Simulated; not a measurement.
# AsS3: one candidate structure

Where does AsS3 go from the start given, Cu3Pd type (P4/mmm, No. 123)?

Method: DFT PBE, scalar-relativistic, plane waves, PAW.

### 1 The starting structure

The structure is tetragonal, space group P4/mmm (No. 123). The conventional cell has a = 4.328 Å, b = 4.328 Å, c = 4.284 Å, α = 90.00°, β = 90.00°, γ = 90.00°. Around As (site symmetry 4/mmm) lie 12 S at 3.04 to 3.06 Å. S (site symmetry mmm) has 4 As at 3.04 Å and 8 S at 3.04 to 3.06 Å as nearest neighbours. S (site symmetry 4/mmm) is surrounded by 8 S at 3.04 Å and 4 As at 3.06 Å.

Coordinates:

```cif
data_structure
_symmetry_space_group_name_H-M 'P4/mmm'
_symmetry_Int_Tables_number 123
_cell_length_a 4.3280
_cell_length_b 4.3280
_cell_length_c 4.2836
_cell_angle_alpha 90.000
_cell_angle_beta 90.000
_cell_angle_gamma 90.000
_cell_volume 80.24
loop_
_atom_site_label
_atom_site_type_symbol
_atom_site_symmetry_multiplicity
_atom_site_Wyckoff_symbol
_atom_site_fract_x
_atom_site_fract_y
_atom_site_fract_z
_atom_site_occupancy
As1 As 1 a 0.00000 0.00000 0.00000 1
S1 S 2 e 0.00000 0.50000 0.50000 1
S2 S 1 c 0.50000 0.50000 0.00000 1
```

This is candidate A: Cu3Pd type (P4/mmm, No. 123).

### 2 Probe: one point at the start (candidate A)

input.yaml reads:

```yaml
crystal:
  lattice:
    - [4.3280452509, 0.0, 0.0]
    - [0.0, 4.3280452509, 0.0]
    - [0.0, 0.0, 4.2835589865]
  atoms:
    - { symbol: As, position: [0.0, 0.0, 0.0] }
    - { symbol: S, position: [0.0, 0.5, 0.5] }
    - { symbol: S, position: [0.5, 0.0, 0.5] }
    - { symbol: S, position: [0.5, 0.5, 0.0] }
basis:
  ecutwfc: 420
kpoints:
  mp_grid: { grid: [4, 4, 4] }
hamiltonian:
  xc: pbe
scf:
  occupations: { method: gaussian, width: 0.1 }
  lower_state_search: "off"
output:
  forces: true
  stress: true
  eigenvalues: true
```

Command:

```sh
> dft run input.yaml --threads 1 --pin off --max-ram 2560MiB --backend cpu --events-out ev --progress --plain --runs-dir out
```

The log of the run (excerpt; [...] marks lines left out):

```text
[...]
SCF converged after 6 iterations
Free energy (F): -7557.933764 eV
[...]
E sigma→0 (E₀):  -7557.920595 eV
Entropy (-TS):   -0.026338 eV (-6.585 meV/atom)
Fermi energy:    7.183967 eV
[...]
--- Forces (eV/Å), atoms counted from 1 ---
  atom   1  As     0.00000000     0.00000000     0.00000000
  atom   2  S      0.00000000     0.00000000     0.00000000
  atom   3  S     -0.00000000     0.00000000     0.00000000
  atom   4  S      0.00000000     0.00000000     0.00000000
[...]
--- Stress (GPa, compression-positive) ---
       -8.329576       0.000000       0.000000
        0.000000      -8.329576       0.000000
        0.000000       0.000000      -9.895418
  P = ⅓ Tr σ = -8.8515 GPa (-88.515 kbar)
--- Band table (eV; the first three rows and the last of 18) ---
  k-point 0: bands = ["-29.5302", "-29.5289", "-29.5275", "-29.5265", "-29.5265", "-7.5062", "-3.8038", "-3.7552", "-2.0383", "2.2148", "2.2148", "2.2820", "6.3157", "6.3157", "6.3160", "7.1131", "7.1243", "7.1243", "10.3170", "10.3170", "10.3306"]
[...]
```

Run time: 1.4 s. Hardware: 1 thread of Arm Neoverse V2, shared host; peak memory 0.32 GiB.

The probe gives pressure -8.9 GPa, largest force 0.00 eV/Å, gap on this mesh none (metal). Stress or forces are large, so a loose relaxation on a coarse mesh comes first.

### 3 Coarse relaxation (candidate A)

Changes to input.yaml since step 2:

```diff
@@ -23 +23,6 @@
   eigenvalues: true
+relax:
+  adjacent_minimum: "off"
+  f_tol: 0.04
+  max_steps: 70
+  cell: { stress_tol: 0.4 }
```

Command:

```sh
> dft run input.yaml --threads 1 --pin off --max-ram 2560MiB --backend cpu --events-out ev --progress --plain --runs-dir out
```

The log of the run:

```text
Warning: RAYON_NUM_THREADS=1 ignored (pool sized by the plan → 1); use --threads N
Engine: dft, aarch64-unknown-linux-gnu
Pseudopotentials: kind: paw
Pseudopotential: As, paw, valence charge 15, recommended cutoff 420 eV (normal), As.paw
Pseudopotential: S, paw, valence charge 6, recommended cutoff 420 eV (normal), S.paw
Functional definition: PBE
  parameter kappa = 0.804
  parameter beta = 0.06672455060314922
  exchange = pbe_x(kappa = kappa, mu = beta*pi^2/3)
  correlation = pbe_c(beta = beta)
Crystal: 4 atoms, lattice volume = 80.240 Å³
Basis set: ecut = 420 eV, 1559 PW (Γ), exchange–correlation on 60×60×60 points (8 copies of the dense FFT grid, shifted against one another)
Bands: 21, of which v1, the nominal top of the filled ones, is band 17 counted from 1 (16 counted from 0)
Symmetry: 16 space group operations
Space group: P4/mmm (ITA 123), of the structure as read, at distance tolerance 4.3e-5 Å
k-points: 18 of 64
Non-local potential: As, projectors of the file, l = 0: 2, l = 1: 2, l = 2: 3, l = 3: 1
Non-local potential: S, projectors of the file, l = 0: 2, l = 1: 2, l = 2: 2
PAW form: soft (Blöchl's): semilocal exchange-correlation on the pseudo side does not see the compensation charge
PAW one-centre angular grid: As, 590 points (default); XC on 64 Gauss nodes
PAW one-centre angular grid: S, 110 points (default); XC on 64 Gauss nodes
Initial density: superposition of atomic densities (neutral atoms: chi_scale 0, normalization atom), corrected by the library's trained network
Initial wavefunctions: pseudopotential atomic-orbital guess
Functional: x = pbe(κ = 0.804, μ = 0.2195149727645171), c = pbe(β = 0.06672455060314922)
SCF iter   1: F=—  HF=-7557.934515 eV  |F-HF|=—  |Δ(HF+E_count)|=         —  Δρ=2.41e-3  dr2=2.61e-3  ethr=1.77e-3  ⟨swp⟩=5.2  Hψ=1659  notcnv=0
preconditioner: auto → Kerker (q_TF=auto, 2.353 Å⁻¹)  [metal: Δε(μ)=0.086 eV  Ē_g=7.056 eV  σ=0.100 eV  W_gap=0.43  n_scr=18 (ndim 8)  ℏωp=19.9 eV  f_vac=0.000  D(μ)=5.13/eV (n_scr^D=56)]
SCF iter   2: F=—  HF=-7557.932984 eV  |F-HF|=—  |Δ(HF+E_count)|=   1.53e-3  Δρ=1.12e-3  dr2=5.54e-4  ethr=7.92e-6  ⟨swp⟩=2.0  Hψ=612  notcnv=0
SCF iter   3: F=—  HF=-7557.933294 eV  |F-HF|=—  |Δ(HF+E_count)|=   3.11e-4  Δρ=1.50e-4  dr2=1.49e-5  ethr=1.68e-6  ⟨swp⟩=2.0  Hψ=541  notcnv=0
SCF iter   4: F=—  HF=-7557.933763 eV  |F-HF|=—  |Δ(HF+E_count)|=   4.69e-4  Δρ=5.53e-5  dr2=2.54e-6  ethr=4.53e-8  ⟨swp⟩=2.7  Hψ=684  notcnv=0
SCF iter   5: F=—  HF=-7557.933765 eV  |F-HF|=—  |Δ(HF+E_count)|=   1.49e-6  Δρ=1.61e-5  dr2=2.40e-7  ethr=7.70e-9  ⟨swp⟩=2.0  Hψ=650  notcnv=0
SCF iter   6: F=-7557.933764 eV  HF=-7557.933764 eV  |F-HF|=3.51e-8  |Δ(HF+E_count)|=   1.68e-7  Δρ=9.20e-6  dr2=6.61e-8  ethr=3.03e-10  ⟨swp⟩=4.6  Hψ=1324  notcnv=0
SCF 1 converged in 6 iterations: F = -7557.933764 eV  dr2 = 6.61e-8
relax step   1: F+E_penalty+E_count = -7557.93376450 eV  Δ(F+E_penalty+E_count) = +0.000e0 eV  max|allowed force component| = 3.328e-30 eV/Å  Δτ_max = 0.0000 Å  P = -8.852 GPa  Ω = 80.240 Å³  (6 SCF iters, dr2 threshold 1.00e-7 eV, accepted)
Crystal: 4 atoms, lattice volume = 70.505 Å³
Basis set: ecut = 420 eV, 1357 PW (Γ), exchange–correlation on 60×60×60 points (8 copies of the dense FFT grid, shifted against one another)
Initial density: handed on by an earlier stage of this run
Initial wavefunctions: those handed on with the density
iter 1 solved again at ethr=9.61e-5 eV; its pass at ethr=3.10e-3 eV (dr2=3.17e-2 eV) is discarded
SCF iter   1: F=—  HF=-7558.318156 eV  |F-HF|=—  |Δ(HF+E_count)|=         —  Δρ=4.23e-3  dr2=3.16e-2  ethr=9.61e-5  ⟨swp⟩=1.0  Hψ=2056  notcnv=0
preconditioner: auto → Kerker (q_TF=auto, 2.404 Å⁻¹)  [metal: Δε(μ)=0.063 eV  Ē_g=7.731 eV  σ=0.100 eV  W_gap=0.35  n_scr=18 (ndim 8)  ℏωp=21.2 eV  f_vac=0.000  D(μ)=5.29/eV (n_scr^D=56)]
SCF iter   2: F=—  HF=-7558.313925 eV  |F-HF|=—  |Δ(HF+E_count)|=   4.23e-3  Δρ=2.62e-3  dr2=1.33e-2  ethr=9.58e-5  ⟨swp⟩=1.0  Hψ=378  notcnv=0
SCF iter   3: F=—  HF=-7558.310966 eV  |F-HF|=—  |Δ(HF+E_count)|=   2.96e-3  Δρ=6.31e-4  dr2=7.02e-4  ethr=4.03e-5  ⟨swp⟩=1.8  Hψ=550  notcnv=0
SCF iter   4: F=—  HF=-7558.310632 eV  |F-HF|=—  |Δ(HF+E_count)|=   3.34e-4  Δρ=2.89e-4  dr2=5.35e-5  ethr=2.13e-6  ⟨swp⟩=2.0  Hψ=656  notcnv=0
SCF iter   5: F=—  HF=-7558.310988 eV  |F-HF|=—  |Δ(HF+E_count)|=   3.56e-4  Δρ=5.45e-5  dr2=2.28e-6  ethr=1.62e-7  ⟨swp⟩=2.4  Hψ=681  notcnv=0
SCF iter   6: F=-7558.310989 eV  HF=-7558.310989 eV  |F-HF|=4.89e-8  |Δ(HF+E_count)|=   7.00e-7  Δρ=1.50e-5  dr2=1.88e-7  ethr=1.21e-9  ⟨swp⟩=5.2  Hψ=1633  notcnv=0
SCF 2 converged in 6 iterations: F = -7558.310989 eV  dr2 = 1.88e-7
relax step   2: F+E_penalty+E_count = -7558.31098872 eV  Δ(F+E_penalty+E_count) = -3.772e-1 eV  max|allowed force component| = 7.494e-30 eV/Å  Δτ_max = 0.0000 Å  P = -2.379 GPa  Ω = 70.505 Å³  energy of the carried Pulay correction = +5.607e-4 eV  (6 SCF iters, dr2 threshold 4.00e-7 eV, accepted)
Crystal: 4 atoms, lattice volume = 66.988 Å³
Basis set: ecut = 420 eV, 1309 PW (Γ), exchange–correlation on 60×60×60 points (8 copies of the dense FFT grid, shifted against one another)
iter 1 solved again at ethr=1.59e-4 eV; its pass at ethr=3.10e-3 eV (dr2=5.23e-2 eV) is discarded
SCF iter   1: F=—  HF=-7558.511725 eV  |F-HF|=—  |Δ(HF+E_count)|=         —  Δρ=6.59e-3  dr2=5.17e-2  ethr=1.59e-4  ⟨swp⟩=1.0  Hψ=2090  notcnv=0
preconditioner: auto → Kerker (q_TF=auto, 2.425 Å⁻¹)  [metal: Δε(μ)=0.079 eV  Ē_g=8.084 eV  σ=0.100 eV  W_gap=0.38  n_scr=18 (ndim 8)  ℏωp=21.8 eV  f_vac=0.000  D(μ)=2.02/eV (n_scr^D=18)]
SCF iter   2: F=—  HF=-7558.505593 eV  |F-HF|=—  |Δ(HF+E_count)|=   6.13e-3  Δρ=3.67e-3  dr2=1.84e-2  ethr=1.57e-4  ⟨swp⟩=1.0  Hψ=378  notcnv=0
SCF iter   3: F=—  HF=-7558.502428 eV  |F-HF|=—  |Δ(HF+E_count)|=   3.17e-3  Δρ=6.34e-4  dr2=4.43e-4  ethr=5.57e-5  ⟨swp⟩=1.3  Hψ=401  notcnv=0
SCF iter   4: F=—  HF=-7558.502344 eV  |F-HF|=—  |Δ(HF+E_count)|=   8.42e-5  Δρ=2.51e-4  dr2=5.39e-5  ethr=1.34e-6  ⟨swp⟩=2.0  Hψ=643  notcnv=0
SCF iter   5: F=—  HF=-7558.502567 eV  |F-HF|=—  |Δ(HF+E_count)|=   2.23e-4  Δρ=6.04e-5  dr2=2.27e-6  ethr=1.63e-7  ⟨swp⟩=2.4  Hψ=654  notcnv=0
SCF iter   6: F=-7558.502567 eV  HF=-7558.502567 eV  |F-HF|=4.60e-8  |Δ(HF+E_count)|=   4.40e-8  Δρ=1.76e-5  dr2=2.44e-7  ethr=1.21e-9  ⟨swp⟩=5.1  Hψ=1613  notcnv=0
SCF 3 converged in 6 iterations: F = -7558.502567 eV  dr2 = 2.44e-7
relax step   3: F+E_penalty+E_count = -7558.50256738 eV  Δ(F+E_penalty+E_count) = -1.916e-1 eV  max|allowed force component| = 3.550e-30 eV/Å  Δτ_max = 0.0000 Å  P = +0.615 GPa  Ω = 66.988 Å³  energy of the carried Pulay correction = +7.803e-4 eV  (6 SCF iters, dr2 threshold 4.00e-7 eV, accepted)
[... from here on, the SCF cycles and remarks between the steps are left out ...]
relax step   4: F+E_penalty+E_count = -7558.73900497 eV  Δ(F+E_penalty+E_count) = -2.364e-1 eV  max|allowed force component| = 2.046e-29 eV/Å  Δτ_max = 0.0000 Å  P = +1.731 GPa  Ω = 65.592 Å³  energy of the carried Pulay correction = +8.692e-4 eV  (6 SCF iters, dr2 threshold 4.00e-7 eV, accepted)
relax step   5: F+E_penalty+E_count = -7558.94485402 eV  Δ(F+E_penalty+E_count) = -2.058e-1 eV  max|allowed force component| = 3.057e-30 eV/Å  Δτ_max = 0.0000 Å  P = +1.116 GPa  Ω = 65.941 Å³  energy of the carried Pulay correction = +8.442e-4 eV  (6 SCF iters, dr2 threshold 4.00e-7 eV, accepted)
relax step   6: F+E_penalty+E_count = -7559.01649957 eV  Δ(F+E_penalty+E_count) = -7.165e-2 eV  max|allowed force component| = 6.903e-31 eV/Å  Δτ_max = 0.0000 Å  P = +1.124 GPa  Ω = 65.818 Å³  energy of the carried Pulay correction = +8.501e-4 eV  (6 SCF iters, dr2 threshold 4.00e-7 eV, accepted)
relax step   7: F+E_penalty+E_count = -7559.02080899 eV  Δ(F+E_penalty+E_count) = -4.309e-3 eV  max|allowed force component| = 1.104e-29 eV/Å  Δτ_max = 0.0000 Å  P = -0.535 GPa  Ω = 67.074 Å³  energy of the carried Pulay correction = +7.683e-4 eV  (6 SCF iters, dr2 threshold 4.00e-7 eV, accepted)
relax step   8: F+E_penalty+E_count = -7559.02295546 eV  Δ(F+E_penalty+E_count) = -2.146e-3 eV  max|allowed force component| = 1.203e-29 eV/Å  Δτ_max = 0.0000 Å  P = -0.014 GPa  Ω = 66.746 Å³  energy of the carried Pulay correction = +7.893e-4 eV  (6 SCF iters, dr2 threshold 4.00e-7 eV, accepted)
relax step   9: F+E_penalty+E_count = -7559.01248317 eV  Δ(F+E_penalty+E_count) = +1.047e-2 eV  max|allowed force component| = 1.676e-30 eV/Å  Δτ_max = 0.0000 Å  P = +1.388 GPa  Ω = 65.823 Å³  energy of the carried Pulay correction = +8.477e-4 eV  (7 SCF iters, dr2 threshold 4.00e-7 eV, rejected (line search))
relax step  10: F+E_penalty+E_count = -7559.02583252 eV  Δ(F+E_penalty+E_count) = -2.877e-3 eV  max|allowed force component| = 2.662e-30 eV/Å  Δτ_max = 0.0000 Å  P = +0.181 GPa  Ω = 66.688 Å³  energy of the carried Pulay correction = +7.927e-4 eV  (8 SCF iters, accepted)
relax step  11: F+E_penalty+E_count = -7559.03134800 eV  Δ(F+E_penalty+E_count) = -5.515e-3 eV  max|allowed force component| = 1.627e-29 eV/Å  Δτ_max = 0.0000 Å  P = +0.450 GPa  Ω = 66.555 Å³  energy of the carried Pulay correction = +8.008e-4 eV  (6 SCF iters, dr2 threshold 4.00e-7 eV, accepted)
relax step  12: F+E_penalty+E_count = -7559.03181026 eV  Δ(F+E_penalty+E_count) = -4.623e-4 eV  max|allowed force component| = 6.705e-30 eV/Å  Δτ_max = 0.0000 Å  P = -0.008 GPa  Ω = 66.910 Å³  energy of the carried Pulay correction = +7.779e-4 eV  (6 SCF iters, dr2 threshold 4.00e-7 eV, accepted)
Basis set: ecut = 420 eV, 1299 PW (Γ), exchange–correlation on 64×64×48 points (8 copies of the dense FFT grid, shifted against one another)
Initial wavefunctions: pseudopotential atomic-orbital guess (no wavefunctions were taken with the density)
iter 1 solved again at ethr=3.95e-8 eV; its pass at ethr=3.10e-3 eV (dr2=1.30e-5 eV) is discarded
SCF iter   1: F=—  HF=-7559.031726 eV  |F-HF|=—  |Δ(HF+E_count)|=         —  Δρ=1.14e-4  dr2=6.99e-7  ethr=3.95e-8  ⟨swp⟩=3.0  Hψ=2851  notcnv=0
preconditioner: auto → Kerker (q_TF=auto, 2.425 Å⁻¹)  [metal: Δε(μ)=0.036 eV  Ē_g=8.207 eV  σ=0.100 eV  W_gap=0.20  n_scr=18 (ndim 8)  ℏωp=21.8 eV  f_vac=0.000  D(μ)=2.57/eV (n_scr^D=18)]
SCF iter   2: F=—  HF=-7559.032027 eV  |F-HF|=—  |Δ(HF+E_count)|=   3.01e-4  Δρ=6.08e-5  dr2=2.19e-7  ethr=2.12e-9  ⟨swp⟩=2.0  Hψ=662  notcnv=0
SCF iter   3: F=—  HF=-7559.032030 eV  |F-HF|=—  |Δ(HF+E_count)|=   2.77e-6  Δρ=1.46e-5  dr2=1.61e-8  ethr=6.64e-10  ⟨swp⟩=2.0  Hψ=587  notcnv=0
iter 4 did not close the SCF: its close was put off for the readings that it lacked (scf_convergence_deferred on its scf_iter line)
SCF iter   4: F=-7559.032030 eV  HF=-7559.032030 eV  |F-HF|=4.55e-12  |Δ(HF+E_count)|=   1.51e-7  Δρ=1.52e-6  dr2=1.15e-9  ethr=4.88e-11  ⟨swp⟩=2.0  Hψ=677  notcnv=0
iter 5 did not close the SCF: its close was put off for the readings that it lacked (scf_convergence_deferred on its scf_iter line)
SCF iter   5: F=-7559.032030 eV  HF=-7559.032030 eV  |F-HF|=3.27e-11  |Δ(HF+E_count)|=  3.64e-10  Δρ=2.04e-7  dr2=5.18e-11  ethr=3.48e-12  ⟨swp⟩=2.6  Hψ=696  notcnv=0
SCF iter   6: F=-7559.032030 eV  HF=-7559.032030 eV  |F-HF|=4.55e-12  |Δ(HF+E_count)|=  2.73e-12  Δρ=4.99e-8  dr2=3.53e-12  ethr=1.00e-12  ⟨swp⟩=2.0  Hψ=975  notcnv=0
SCF 13 converged in 6 iterations: F = -7559.032030 eV  dr2 = 3.53e-12
relax step  13: F+E_penalty+E_count = -7559.03202987 eV  Δ(F+E_penalty+E_count) = -2.196e-4 eV  max|allowed force component| = 7.100e-30 eV/Å  Δτ_max = 0.0000 Å  P = +0.014 GPa  Ω = 66.910 Å³  stress off target by 2.13e-2 GPa  SCF on the basis re-selected at this cell (its energy is not comparable with the rows above)  (6 SCF iters)
basis re-selected at this cell: Δ(F+E_penalty+E_count) = -2.196e-4 eV, ΔP = +0.022 GPa vs the last step (what re-selecting the basis moved, of the pressure what is left beyond the Pulay correction that the steps carried, after the strain that the cell walked since its last selection, with what the two solves' SCF thresholds leave and, on support functions, any second-order correction that the steps lacked; it is no measure of the basis error at this ecutwfc). The dense FFT grid was sized anew with the basis: this SCF ran on 32×32×24 points, the steps before it on 30×30×30, so part of this shift can come from that change (see relax.cell in the input reference). This SCF's stress stands 2.13e-2 GPa from its target on what of the cell is left free (relax.cell.stress_tol is 4.00e-1 GPa) and its largest allowed force component is 7.10e-30 eV/Å (relax.f_tol is 4.00e-2 eV/Å): within both
SCF converged after 6 iterations
Free energy (F): -7559.032030 eV
Harris-Foulkes:  -7559.032030 eV  (|F-HF|=4.55e-12)
Internal energy: -7559.019169 eV  (E = F + TS)
E sigma→0 (E₀):  -7559.025599 eV
Entropy (-TS):   -0.012861 eV (-3.215 meV/atom)
Fermi energy:    9.983290 eV
--- Per-component energies (eV) ---
  E_band       = -184.326733
  E_kinetic    = 414.822370
  E_local      = -2009.496567  (includes V_loc(G=0)·N_el)
  E_nonlocal   = -583.282549
  E_hartree    = 1055.867210
  E_xc         = -367.492814
  E_vxc        = -337.693668  (∫ρ·V_xc dr)
  E_paw        = -3634.105920  (= ΣΔE_a)
  E_vpaw       = 219.589330  (= ΣTr[D̂ρ^β])
  E_aug_tail   = 0.000013  (compensation charges beyond the density's cutoff)
  E_ewald      = -2435.330912
  E_smearing   = -0.012861  (= −TS)
  E_closure    = 0.000000  (closes the sum)
  Σ components = -7559.032030   (vs F -7559.032030, Δ=0.00e0)
--- Forces (eV/Å), atoms counted from 1 ---
  atom   1  As     0.00000000     0.00000000    -0.00000000
  atom   2  S     -0.00000000     0.00000000    -0.00000000
  atom   3  S      0.00000000    -0.00000000     0.00000000
  atom   4  S     -0.00000000     0.00000000     0.00000000
  max |Σ_I F_I| component: 2.21e-29 eV/Å
--- Stress (GPa, compression-positive) ---
        0.021344       0.000000      -0.000000
        0.000000       0.021344      -0.000000
       -0.000000      -0.000000      -0.001931
  P = ⅓ Tr σ = 0.0136 GPa (0.136 kbar)
--- Band table (eV; the first three rows and the last of 18) ---
  k-point 0: bands = ["-26.7132", "-26.7114", "-26.7083", "-26.6960", "-26.6960", "-6.3397", "-2.4712", "-1.8561", "1.6033", "2.8539", "2.8539", "6.5365", "6.5365", "7.2909", "10.1745", "11.0702", "12.4528", "12.4528", "13.8243", "14.2476", "14.5279"]
  k-point 1: bands = ["-26.7129", "-26.7110", "-26.6991", "-26.6991", "-26.6980", "-5.5410", "-2.0063", "-1.5504", "0.4805", "3.7008", "3.7008", "6.5977", "7.2504", "7.2504", "7.6467", "8.2297", "9.9819", "9.9819", "11.7180", "12.5041", "12.5041"]
  k-point 2: bands = ["-26.7126", "-26.7107", "-26.7022", "-26.7022", "-26.6877", "-3.4911", "-3.1402", "-1.4130", "0.0304", "5.7622", "5.9891", "5.9891", "6.0331", "6.3249", "6.3249", "8.2450", "8.3052", "9.0117", "9.0117", "10.1404", "10.1404"]
  k-point 17: bands = ["-26.7127", "-26.7103", "-26.7024", "-26.7024", "-26.6876", "-2.3819", "-2.2438", "-2.2438", "-0.2001", "2.9006", "2.9917", "2.9917", "3.0201", "9.6051", "9.8903", "10.4869", "10.4869", "11.8156", "13.2588", "13.3113", "13.3113"]
--- Relaxed structure (12 steps of the walk, 11 accepted, 1 SCFs on fresh bases) ---
  F+E_penalty+E_count = -7559.03202987 eV   max|allowed force component| = 7.100e-30 eV/Å   (the final SCF, on the basis selected at the relaxed cell)
  cell:  # Å, volume = 66.9096 Å³
    - [4.621276686488792, -4.106720067345891e-33, 0.0]
    - [-4.106720067345891e-33, 4.621276686488792, 0.0]
    - [0.0, 0.0, 3.133030484946219]
  atoms:
    - { symbol: As, position: [9.526629584546682e-34, -2.787857165795965e-35, 0.0] }
    - { symbol: S, position: [-8.413717228030412e-34, 0.49999999999999994, 0.5] }
    - { symbol: S, position: [0.49999999999999994, -3.8321227822836776e-35, 0.5] }
    - { symbol: S, position: [0.49999999999999994, 0.49999999999999994, 0.0] }
```

Run time: 22 s. Hardware: 1 thread of Arm Neoverse V2, shared host; peak memory 0.34 GiB.

The steps of the relaxation:

| step | E - E(step 1) (eV/cell) | largest force component (eV/Å) | pressure (GPa) | volume (Å³) |
| --- | --- | --- | --- | --- |
| 1 | 0.0000 | 0.0000 | -8.85 | 80.24 |
| 2 | -0.3772 | 0.0000 | -2.38 | 70.50 |
| 3 | -0.5688 | 0.0000 | 0.61 | 66.99 |
| 4 | -0.8052 | 0.0000 | 1.73 | 65.59 |
| 5 | -1.0111 | 0.0000 | 1.12 | 65.94 |
| 6 | -1.0827 | 0.0000 | 1.12 | 65.82 |
| 7 | -1.0870 | 0.0000 | -0.53 | 67.07 |
| 8 | -1.0892 | 0.0000 | -0.01 | 66.75 |
| 9 | -1.0787 | 0.0000 | 1.39 | 65.82 |
| 10 | -1.0921 | 0.0000 | 0.18 | 66.69 |
| 11 | -1.0976 | 0.0000 | 0.45 | 66.56 |
| 12 | -1.0980 | 0.0000 | -0.01 | 66.91 |
| 13 | -1.0983 | 0.0000 | 0.01 | 66.91 |

Step 1 is the start. Step 13 repeats the geometry before it on a plane-wave basis chosen anew for that cell, so its energy need not be comparable with the rows above. Step 9 was tried and not accepted.

|  | before | after | change |
| --- | --- | --- | --- |
| a (Å) | 4.328 | 4.621 | +6.8 % |
| b (Å) | 4.328 | 4.621 | +6.8 % |
| c (Å) | 4.284 | 3.133 | -26.9 % |
| volume (Å³/atom) | 20.06 | 16.73 | -16.6 % |
| shortest distance (Å) | 3.045 | 2.792 | -8.3 % |
| space group (0.01 Å) | P4/mmm | P4/mmm | same |

The run keeps the 16 symmetry operations of the start, so it could not have lowered the symmetry.

[end of part 1 of 2]
